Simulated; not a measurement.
# Zn3CdSe4: from a guess to a relaxed structure, part 2 of 3

The task: take a trial cell of Zn3CdSe4 to zero force and stress.

DFT PBE, scalar-relativistic, plane waves, PAW. The steps go on from the part before.

### 3 Coarse relaxation

File input.yaml:

```yaml
crystal:
  lattice:
    - [-2.82832553, 2.82832553, 5.65665106]
    - [2.82832553, -2.82832553, 5.65665106]
    - [2.82832553, 2.82832553, -5.65665106]
  atoms:
    - { symbol: Zn, position: [0.0, 0.0, 0.0] }
    - { symbol: Zn, position: [0.25, 0.75, 0.5] }
    - { symbol: Zn, position: [0.75, 0.25, 0.5] }
    - { symbol: Cd, position: [0.5, 0.5, 0.0] }
    - { symbol: Se, position: [0.125, 0.125, 0.5] }
    - { symbol: Se, position: [0.375, 0.875, 0.0] }
    - { symbol: Se, position: [0.625, 0.625, 0.5] }
    - { symbol: Se, position: [0.875, 0.375, 0.0] }
basis:
  ecutwfc: 420
kpoints:
  mp_grid: { grid: [4, 4, 4] }
hamiltonian:
  xc: pbe
scf:
  occupations: { method: gaussian, width: 0.1 }
  lower_state_search: "off"
output:
  forces: true
  stress: true
  eigenvalues: true
relax:
  adjacent_minimum: "off"
  f_tol: 0.04
  max_steps: 70
  cell: { stress_tol: 0.4 }
```

Started as:

```
$ dft run input.yaml --threads 1 --pin off --max-ram 2560MiB --backend cpu --events-out ev --progress --plain --runs-dir out
```

Standard output:

```text
Warning: RAYON_NUM_THREADS=1 ignored (pool sized by the plan → 1); use --threads N
Engine: dft, aarch64-unknown-linux-gnu
Pseudopotentials: kind: paw
Pseudopotential: Zn, paw, valence charge 12, recommended cutoff 420 eV (normal), Zn.paw
Pseudopotential: Cd, paw, valence charge 20, recommended cutoff 420 eV (normal), Cd.paw
Pseudopotential: Se, paw, valence charge 16, recommended cutoff 420 eV (normal), Se.paw
Functional definition: PBE
  parameter kappa = 0.804
  parameter beta = 0.06672455060314922
  exchange = pbe_x(kappa = kappa, mu = beta*pi^2/3)
  correlation = pbe_c(beta = beta)
Crystal: 8 atoms, lattice volume = 181.000 Å³
Basis set: ecut = 420 eV, 3571 PW (Γ), exchange–correlation on 96×96×96 points (8 copies of the dense FFT grid, shifted against one another)
Bands: 72, of which v1, the nominal top of the filled ones, is band 60 counted from 1 (59 counted from 0)
Symmetry: 8 space group operations
Space group: I-42m (ITA 121), of the structure as read, at distance tolerance 5.7e-5 Å
k-points: 13 of 64 (time reversal used)
Non-local potential: Zn, projectors of the file, l = 0: 2, l = 1: 2, l = 2: 3, l = 3: 1
Non-local potential: Cd, projectors of the file, l = 0: 3, l = 1: 2, l = 2: 2, l = 3: 1
Non-local potential: Se, projectors of the file, l = 0: 2, l = 1: 2, l = 2: 3, l = 3: 1
PAW form: soft (Blöchl's): semilocal exchange-correlation on the pseudo side does not see the compensation charge
PAW one-centre angular grid: Zn, 590 points (default); XC on 64 Gauss nodes
PAW one-centre angular grid: Cd, 590 points (default); XC on 64 Gauss nodes
PAW one-centre angular grid: Se, 590 points (default); XC on 64 Gauss nodes
Initial density: superposition of atomic densities (neutral atoms: chi_scale 0, normalization atom), corrected by the library's trained network
Initial wavefunctions: pseudopotential atomic-orbital guess
Functional: x = pbe(κ = 0.804, μ = 0.2195149727645171), c = pbe(β = 0.06672455060314922)
SCF iter   1: F=—  HF=-40092.585160 eV  |F-HF|=—  |Δ(HF+E_count)|=         —  Δρ=6.91e-4  dr2=1.13e-3  ethr=1.77e-3  ⟨swp⟩=6.0  Hψ=3272  notcnv=0  defer=2
preconditioner: auto → Resta (q_TF=auto, 2.548 Å⁻¹)  ε∞=5.2  [insulator: Δε(μ)=1.241 eV  Ē_g=11.474 eV  σ=0.100 eV  W_gap=1.00  n_scr=60 (ndim 8)  ℏωp=23.4 eV  f_vac=0.124  D(μ)=0.00/eV (n_scr^D=0)  ε∞_Penn≈5.2]
SCF iter   2: F=—  HF=-40092.587702 eV  |F-HF|=—  |Δ(HF+E_count)|=   2.54e-3  Δρ=5.33e-4  dr2=5.91e-4  ethr=9.41e-7  ⟨swp⟩=2.1  Hψ=1860  notcnv=0  defer=5
SCF iter   3: F=—  HF=-40092.587627 eV  |F-HF|=—  |Δ(HF+E_count)|=   7.50e-5  Δρ=2.05e-4  dr2=1.11e-4  ethr=4.93e-7  ⟨swp⟩=2.0  Hψ=1299  notcnv=0  defer=5
SCF iter   4: F=—  HF=-40092.587640 eV  |F-HF|=—  |Δ(HF+E_count)|=   1.21e-5  Δρ=1.04e-4  dr2=1.44e-5  ethr=9.21e-8  ⟨swp⟩=2.0  Hψ=1327  notcnv=0  defer=5
SCF iter   5: F=—  HF=-40092.587625 eV  |F-HF|=—  |Δ(HF+E_count)|=   1.47e-5  Δρ=5.15e-5  dr2=4.10e-6  ethr=1.20e-8  ⟨swp⟩=2.0  Hψ=1626  notcnv=0  defer=5
SCF iter   6: F=—  HF=-40092.587629 eV  |F-HF|=—  |Δ(HF+E_count)|=   4.56e-6  Δρ=2.43e-5  dr2=1.03e-6  ethr=3.42e-9  ⟨swp⟩=2.0  Hψ=1327  notcnv=0  defer=5
SCF iter   7: F=-40092.587630 eV  HF=-40092.587630 eV  |F-HF|=5.55e-8  |Δ(HF+E_count)|=   5.65e-7  Δρ=6.49e-6  dr2=6.59e-8  ethr=8.33e-11  ⟨swp⟩=7.5  Hψ=4916  notcnv=0
SCF 1 converged in 7 iterations: F = -40092.587630 eV  dr2 = 6.59e-8
relax step   1: F+E_penalty+E_count = -40092.58763001 eV  Δ(F+E_penalty+E_count) = +0.000e0 eV  max|allowed force component| = 9.633e-1 eV/Å  Δτ_max = 0.0000 Å  P = +7.582 GPa  Ω = 181.000 Å³  (7 SCF iters, dr2 threshold 1.00e-7 eV, accepted)
Crystal: 8 atoms, lattice volume = 198.878 Å³
Basis set: ecut = 420 eV, 3827 PW (Γ), exchange–correlation on 96×96×96 points (8 copies of the dense FFT grid, shifted against one another)
Initial density: handed on by an earlier stage of this run
Initial wavefunctions: those handed on with the density
iter 1 solved again at ethr=1.31e-4 eV; its pass at ethr=3.10e-3 eV (dr2=1.58e-1 eV) is discarded
SCF iter   1: F=—  HF=-40093.379177 eV  |F-HF|=—  |Δ(HF+E_count)|=         —  Δρ=1.02e-2  dr2=1.59e-1  ethr=1.31e-4  ⟨swp⟩=1.1  Hψ=5084  notcnv=0
preconditioner: auto → Resta (q_TF=auto, 2.508 Å⁻¹)  ε∞=5.1  [insulator: Δε(μ)=0.942 eV  Ē_g=10.994 eV  σ=0.100 eV  W_gap=1.00  n_scr=60 (ndim 8)  ℏωp=22.3 eV  f_vac=0.160  D(μ)=0.00/eV (n_scr^D=0)  ε∞_Penn≈5.1]
SCF iter   2: F=—  HF=-40093.335995 eV  |F-HF|=—  |Δ(HF+E_count)|=   4.32e-2  Δρ=4.99e-3  dr2=3.46e-2  ethr=1.31e-4  ⟨swp⟩=2.5  Hψ=1540  notcnv=0
SCF iter   3: F=—  HF=-40093.332414 eV  |F-HF|=—  |Δ(HF+E_count)|=   3.58e-3  Δρ=1.59e-3  dr2=4.11e-3  ethr=2.88e-5  ⟨swp⟩=2.0  Hψ=1759  notcnv=0
SCF iter   4: F=—  HF=-40093.331637 eV  |F-HF|=—  |Δ(HF+E_count)|=   7.77e-4  Δρ=8.13e-4  dr2=1.21e-3  ethr=3.43e-6  ⟨swp⟩=2.0  Hψ=1287  notcnv=0
SCF iter   5: F=—  HF=-40093.332243 eV  |F-HF|=—  |Δ(HF+E_count)|=   6.06e-4  Δρ=2.51e-4  dr2=1.65e-4  ethr=1.00e-6  ⟨swp⟩=2.0  Hψ=1430  notcnv=0
SCF iter   6: F=—  HF=-40093.332356 eV  |F-HF|=—  |Δ(HF+E_count)|=   1.13e-4  Δρ=8.27e-5  dr2=2.18e-5  ethr=1.38e-7  ⟨swp⟩=2.0  Hψ=1582  notcnv=0
SCF iter   7: F=—  HF=-40093.332390 eV  |F-HF|=—  |Δ(HF+E_count)|=   3.35e-5  Δρ=2.53e-5  dr2=1.36e-6  ethr=1.82e-8  ⟨swp⟩=2.0  Hψ=1582  notcnv=0
SCF iter   8: F=-40093.332392 eV  HF=-40093.332392 eV  |F-HF|=9.00e-9  |Δ(HF+E_count)|=   2.53e-6  Δρ=1.43e-5  dr2=3.31e-7  ethr=6.67e-10  ⟨swp⟩=9.6  Hψ=5161  notcnv=0
SCF 2 converged in 8 iterations: F = -40093.332392 eV  dr2 = 3.31e-7
relax step   2: F+E_penalty+E_count = -40093.33239224 eV  Δ(F+E_penalty+E_count) = -7.448e-1 eV  max|allowed force component| = 1.379e-1 eV/Å  Δτ_max = 0.1400 Å  P = +0.222 GPa  Ω = 198.878 Å³  energy of the carried Pulay correction = -5.561e-3 eV  (8 SCF iters, dr2 threshold 8.00e-7 eV, accepted)
Crystal: 8 atoms, lattice volume = 199.739 Å³
Basis set: ecut = 420 eV, 3891 PW (Γ), exchange–correlation on 96×96×96 points (8 copies of the dense FFT grid, shifted against one another)
iter 1 solved again at ethr=1.58e-6 eV; its pass at ethr=3.10e-3 eV (dr2=1.90e-3 eV) is discarded
SCF iter   1: F=—  HF=-40093.338422 eV  |F-HF|=—  |Δ(HF+E_count)|=         —  Δρ=9.97e-4  dr2=1.58e-3  ethr=1.58e-6  ⟨swp⟩=2.1  Hψ=3987  notcnv=0
preconditioner: auto → Resta (q_TF=auto, 2.506 Å⁻¹)  ε∞=5.1  [insulator: Δε(μ)=0.923 eV  Ē_g=11.011 eV  σ=0.100 eV  W_gap=1.00  n_scr=60 (ndim 8)  ℏωp=22.3 eV  f_vac=0.148  D(μ)=0.00/eV (n_scr^D=0)  ε∞_Penn≈5.1]
SCF iter   2: F=—  HF=-40093.337990 eV  |F-HF|=—  |Δ(HF+E_count)|=   4.32e-4  Δρ=4.64e-4  dr2=2.99e-4  ethr=1.32e-6  ⟨swp⟩=2.7  Hψ=1477  notcnv=0
SCF iter   3: F=—  HF=-40093.337909 eV  |F-HF|=—  |Δ(HF+E_count)|=   8.05e-5  Δρ=1.56e-4  dr2=2.83e-5  ethr=2.49e-7  ⟨swp⟩=2.0  Hψ=1664  notcnv=0
SCF iter   4: F=—  HF=-40093.337905 eV  |F-HF|=—  |Δ(HF+E_count)|=   4.79e-6  Δρ=6.22e-5  dr2=7.08e-6  ethr=2.36e-8  ⟨swp⟩=2.0  Hψ=1287  notcnv=0
SCF iter   5: F=—  HF=-40093.337907 eV  |F-HF|=—  |Δ(HF+E_count)|=   2.77e-6  Δρ=2.76e-5  dr2=1.32e-6  ethr=5.90e-9  ⟨swp⟩=2.0  Hψ=1352  notcnv=0
SCF iter   6: F=-40093.337908 eV  HF=-40093.337908 eV  |F-HF|=1.68e-7  |Δ(HF+E_count)|=   4.46e-7  Δρ=6.74e-6  dr2=1.38e-7  ethr=6.67e-10  ⟨swp⟩=5.7  Hψ=4013  notcnv=0
SCF 3 converged in 6 iterations: F = -40093.337908 eV  dr2 = 1.38e-7
relax step   3: F+E_penalty+E_count = -40093.33790793 eV  Δ(F+E_penalty+E_count) = -5.516e-3 eV  max|allowed force component| = 2.302e-2 eV/Å  Δτ_max = 0.0136 Å  P = +0.003 GPa  Ω = 199.739 Å³  energy of the carried Pulay correction = -5.815e-3 eV  (6 SCF iters, dr2 threshold 8.00e-7 eV, accepted)
Initial wavefunctions: pseudopotential atomic-orbital guess (no wavefunctions were taken with the density)
iter 1 solved again at ethr=2.82e-7 eV; its pass at ethr=3.10e-3 eV (dr2=3.38e-4 eV) is discarded
SCF iter   1: F=—  HF=-40093.283753 eV  |F-HF|=—  |Δ(HF+E_count)|=         —  Δρ=1.10e-3  dr2=1.02e-4  ethr=2.82e-7  ⟨swp⟩=3.0  Hψ=5530  notcnv=0
preconditioner: auto → Resta (q_TF=auto, 2.506 Å⁻¹)  ε∞=5.1  [insulator: Δε(μ)=0.929 eV  Ē_g=11.020 eV  σ=0.100 eV  W_gap=1.00  n_scr=60 (ndim 8)  ℏωp=22.3 eV  f_vac=0.148  D(μ)=0.00/eV (n_scr^D=0)  ε∞_Penn≈5.1]
SCF iter   2: F=—  HF=-40093.327443 eV  |F-HF|=—  |Δ(HF+E_count)|=   4.37e-2  Δρ=5.66e-4  dr2=3.06e-5  ethr=8.52e-8  ⟨swp⟩=2.0  Hψ=1404  notcnv=0
SCF iter   3: F=—  HF=-40093.342382 eV  |F-HF|=—  |Δ(HF+E_count)|=   1.49e-2  Δρ=1.52e-4  dr2=3.28e-6  ethr=2.55e-8  ⟨swp⟩=2.0  Hψ=1404  notcnv=0
SCF iter   4: F=—  HF=-40093.343461 eV  |F-HF|=—  |Δ(HF+E_count)|=   1.08e-3  Δρ=4.63e-5  dr2=1.53e-6  ethr=2.74e-9  ⟨swp⟩=2.0  Hψ=1404  notcnv=0
SCF iter   5: F=—  HF=-40093.343516 eV  |F-HF|=—  |Δ(HF+E_count)|=   5.50e-5  Δρ=1.67e-5  dr2=4.64e-7  ethr=1.27e-9  ⟨swp⟩=2.7  Hψ=1743  notcnv=0
SCF iter   6: F=—  HF=-40093.343524 eV  |F-HF|=—  |Δ(HF+E_count)|=   8.01e-6  Δρ=6.66e-6  dr2=1.41e-7  ethr=3.87e-10  ⟨swp⟩=2.4  Hψ=1486  notcnv=0
SCF iter   7: F=—  HF=-40093.343525 eV  |F-HF|=—  |Δ(HF+E_count)|=   9.21e-7  Δρ=1.70e-6  dr2=8.90e-9  ethr=1.18e-10  ⟨swp⟩=2.0  Hψ=1404  notcnv=0
SCF iter   8: F=-40093.343525 eV  HF=-40093.343525 eV  |F-HF|=1.59e-9  |Δ(HF+E_count)|=   1.76e-8  Δρ=9.13e-7  dr2=9.50e-10  ethr=4.27e-12  ⟨swp⟩=4.2  Hψ=3107  notcnv=0
SCF 4 converged in 8 iterations: F = -40093.343525 eV  dr2 = 9.50e-10
relax step   4: F+E_penalty+E_count = -40093.34352515 eV  Δ(F+E_penalty+E_count) = -5.617e-3 eV  max|allowed force component| = 2.268e-2 eV/Å  Δτ_max = 0.0000 Å  P = -0.002 GPa  Ω = 199.739 Å³  stress off target by 2.14e-2 GPa  SCF on the basis re-selected at this cell (its energy is not comparable with the rows above)  (8 SCF iters)
basis re-selected at this cell: Δ(F+E_penalty+E_count) = -5.617e-3 eV, ΔP = -0.005 GPa vs the last step (what re-selecting the basis moved, of the pressure what is left beyond the Pulay correction that the steps carried, after the strain that the cell walked since its last selection, with what the two solves' SCF thresholds leave and, on support functions, any second-order correction that the steps lacked; it is no measure of the basis error at this ecutwfc). This SCF's stress stands 2.14e-2 GPa from its target on what of the cell is left free (relax.cell.stress_tol is 4.00e-1 GPa) and its largest allowed force component is 2.27e-2 eV/Å (relax.f_tol is 4.00e-2 eV/Å): within both
SCF converged after 8 iterations
Free energy (F): -40093.343525 eV
Harris-Foulkes:  -40093.343525 eV  (|F-HF|=1.59e-9)
Internal energy: -40093.343525 eV  (E = F + TS)
E sigma→0 (E₀):  -40093.343525 eV
Fermi energy:    6.967964 eV
--- Per-component energies (eV) ---
  E_band       = -2081.408143
  E_kinetic    = 1370.704968
  E_local      = -19772.333223  (includes V_loc(G=0)·N_el)
  E_nonlocal   = -505.745980
  E_hartree    = 9226.487985
  E_xc         = -1003.489209
  E_vxc        = -768.031610  (∫ρ·V_xc dr)
  E_paw        = -17214.563616  (= ΣΔE_a)
  E_vpaw       = -858.974859  (= ΣTr[D̂ρ^β])
  E_aug_tail   = -0.003407  (compensation charges beyond the density's cutoff)
  E_ewald      = -12194.401044
  E_smearing   = -0.000000  (= −TS)
  E_closure    = -0.000000  (closes the sum)
  Σ components = -40093.343525   (vs F -40093.343525, Δ=0.00e0)
--- Forces (eV/Å), atoms counted from 1 ---
  atom   1  Zn    -0.00000000     0.00000000    -0.00000000
  atom   2  Zn    -0.00000000    -0.00000000    -0.00000000
  atom   3  Zn    -0.00000000     0.00000000    -0.00000000
  atom   4  Cd    -0.00000000    -0.00000000    -0.00000000
  atom   5  Se     0.01497207     0.01497207     0.02268083
  atom   6  Se    -0.01497207     0.01497207    -0.02268083
  atom   7  Se    -0.01497207    -0.01497207     0.02268083
  atom   8  Se     0.01497207    -0.01497207    -0.02268083
  max |Σ_I F_I| component: 2.43e-17 eV/Å
--- Stress (GPa, compression-positive) ---
        0.008144      -0.000000       0.000000
       -0.000000       0.008144       0.000000
        0.000000      -0.000000      -0.021431
  P = ⅓ Tr σ = -0.0017 GPa (-0.017 kbar)
--- Band table (eV; the first three rows and the last of 13) ---
  k-point 0: bands = ["-95.1235", "-56.1925", "-56.1925", "-56.1910", "-40.2272", "-40.2271", "-40.2271", "-40.2271", "-40.2268", "-40.2267", "-40.2265", "-40.2265", "-40.2190", "-40.2189", "-40.2189", "-40.2189", "-40.2189", "-40.2188", "-40.2188", "-40.2188", "-40.2171", "-40.2171", "-40.2169", "-40.2169", "-6.3604", "-5.5210", "-5.5135", "-5.5135", "-1.1302", "-1.1128", "-1.1128", "-1.0942", "-1.0911", "0.1771", "0.1771", "0.1836", "0.2638", "0.2819", "0.3156", "0.3156", "0.3317", "0.4192", "0.4381", "0.4410", "0.4659", "0.5675", "0.6367", "0.6367", "1.8862", "1.9386", "2.6299", "3.9550", "4.0783", "4.0783", "4.0956", "4.5807", "4.5807", "6.4616", "6.5034", "6.5034", "7.4251", "9.6221", "9.9395", "11.6815", "11.8361", "11.9055", "11.9055", "12.3389", "12.3389", "12.3458", "13.3171", "13.3171"]
  k-point 1: bands = ["-95.1235", "-56.1925", "-56.1925", "-56.1910", "-40.2272", "-40.2271", "-40.2271", "-40.2271", "-40.2267", "-40.2267", "-40.2266", "-40.2266", "-40.2190", "-40.2189", "-40.2189", "-40.2189", "-40.2189", "-40.2189", "-40.2189", "-40.2188", "-40.2171", "-40.2171", "-40.2169", "-40.2169", "-6.1562", "-5.6294", "-5.6113", "-5.5366", "-1.1531", "-1.1227", "-1.1133", "-1.0795", "-1.0781", "0.1806", "0.1816", "0.1930", "0.2362", "0.2665", "0.2807", "0.3534", "0.3724", "0.4263", "0.4355", "0.4499", "0.4511", "0.5567", "0.5803", "0.6140", "1.8770", "1.9001", "2.4025", "3.7122", "4.2369", "4.3143", "4.4883", "4.8510", "5.1855", "5.2549", "5.7226", "6.3221", "9.2093", "10.0645", "10.5017", "10.5360", "11.6641", "12.0965", "12.1100", "12.1734", "12.7224", "13.0798", "13.5241", "13.8334"]
  k-point 2: bands = ["-95.1235", "-56.1925", "-56.1925", "-56.1910", "-40.2271", "-40.2271", "-40.2271", "-40.2270", "-40.2267", "-40.2267", "-40.2266", "-40.2266", "-40.2190", "-40.2190", "-40.2189", "-40.2189", "-40.2189", "-40.2189", "-40.2188", "-40.2188", "-40.2171", "-40.2171", "-40.2169", "-40.2169", "-5.7916", "-5.7476", "-5.7384", "-5.6620", "-1.1505", "-1.1326", "-1.1123", "-1.0703", "-1.0672", "0.1869", "0.1953", "0.1969", "0.2306", "0.2674", "0.3152", "0.3811", "0.4032", "0.4381", "0.4388", "0.4425", "0.4612", "0.4648", "0.5187", "0.5631", "1.6661", "1.7841", "2.5222", "2.7627", "4.1410", "4.3323", "5.5249", "5.6051", "5.6945", "5.6980", "5.8468", "5.8611", "8.8707", "8.9669", "10.2567", "10.5621", "12.3962", "12.6407", "12.7263", "12.8896", "12.9144", "13.0605", "13.0726", "13.5482"]
  k-point 12: bands = ["-95.1235", "-56.1925", "-56.1925", "-56.1910", "-40.2273", "-40.2271", "-40.2271", "-40.2270", "-40.2268", "-40.2267", "-40.2265", "-40.2265", "-40.2191", "-40.2189", "-40.2189", "-40.2189", "-40.2189", "-40.2188", "-40.2188", "-40.2188", "-40.2171", "-40.2171", "-40.2169", "-40.2169", "-6.0400", "-5.8905", "-5.5152", "-5.5152", "-1.1919", "-1.1204", "-1.1204", "-1.1062", "-1.0834", "0.1816", "0.2037", "0.2037", "0.2171", "0.2384", "0.2955", "0.2955", "0.3122", "0.3251", "0.4158", "0.4577", "0.4744", "0.4756", "0.5537", "0.5537", "1.8885", "2.2474", "3.7052", "3.7526", "4.5032", "4.5254", "4.5254", "4.6336", "5.2150", "5.2150", "5.5663", "5.5663", "9.6393", "9.6393", "9.7302", "9.9881", "10.1953", "10.4666", "10.5656", "10.6506", "14.2037", "14.2037", "14.2888", "14.4537"]
--- Relaxed structure (3 steps of the walk, 3 accepted, 1 SCFs on fresh bases) ---
  F+E_penalty+E_count = -40093.34352515 eV   max|allowed force component| = 2.268e-2 eV/Å   (the final SCF, on the basis selected at the relaxed cell)
  cell:  # Å, volume = 199.7387 Å³
    - [-2.9247241081290922, 2.9247241081290922, 5.837573957012553]
    - [2.9247241081290922, -2.9247241081290922, 5.837573957012553]
    - [2.9247241081290922, 2.9247241081290922, -5.837573957012553]
  atoms:
    - { symbol: Zn, position: [4.600045479851838e-19, 1.7250170549444285e-19, 9.39175952136416e-19] }
    - { symbol: Zn, position: [0.25, 0.75, 0.5] }
    - { symbol: Zn, position: [0.75, 0.25, 0.5] }
    - { symbol: Cd, position: [0.49999999999999994, 0.49999999999999994, 9.391759521364215e-19] }
    - { symbol: Se, position: [0.10536484470667884, 0.10536484470667884, 0.4726076941759525] }
    - { symbol: Se, position: [0.36724284946927355, 0.894635155293321, 0.0] }
    - { symbol: Se, position: [0.6327571505307263, 0.6327571505307263, 0.5273923058240475] }
    - { symbol: Se, position: [0.894635155293321, 0.36724284946927355, 0.0] }
```

Wall time 68 s (1 thread of Arm Neoverse V2, shared host); peak memory 0.52 GiB.

The steps of the relaxation:

```csv
step,energy from step 1 (eV/cell),largest force component (eV/Å),pressure (GPa),volume (Å³)
1,0.0000,0.9633,7.58,181.00
2,-0.7448,0.1379,0.22,198.88
3,-0.7503,0.0230,0.00,199.74
4,-0.7559,0.0227,0.00,199.74
```

Step 1 is the start. Step 4 repeats the geometry before it on a plane-wave basis chosen anew for that cell, so its energy need not be comparable with the rows above.

Lengths and angles in the start's conventional setting:

|  | before | after | change |
| --- | --- | --- | --- |
| a (Å) | 5.657 | 5.849 | +3.4 % |
| b (Å) | 5.657 | 5.849 | +3.4 % |
| c (Å) | 11.313 | 11.675 | +3.2 % |
| volume (Å³/atom) | 22.62 | 24.97 | +10.4 % |
| shortest distance (Å) | 2.449 | 2.482 | +1.3 % |
| space group (0.01 Å) | I-42m | I-42m | same |

Forces and stress were held to the start's 8 operations: a distortion of lower symmetry was not tested.

[end of part 2 of 3]
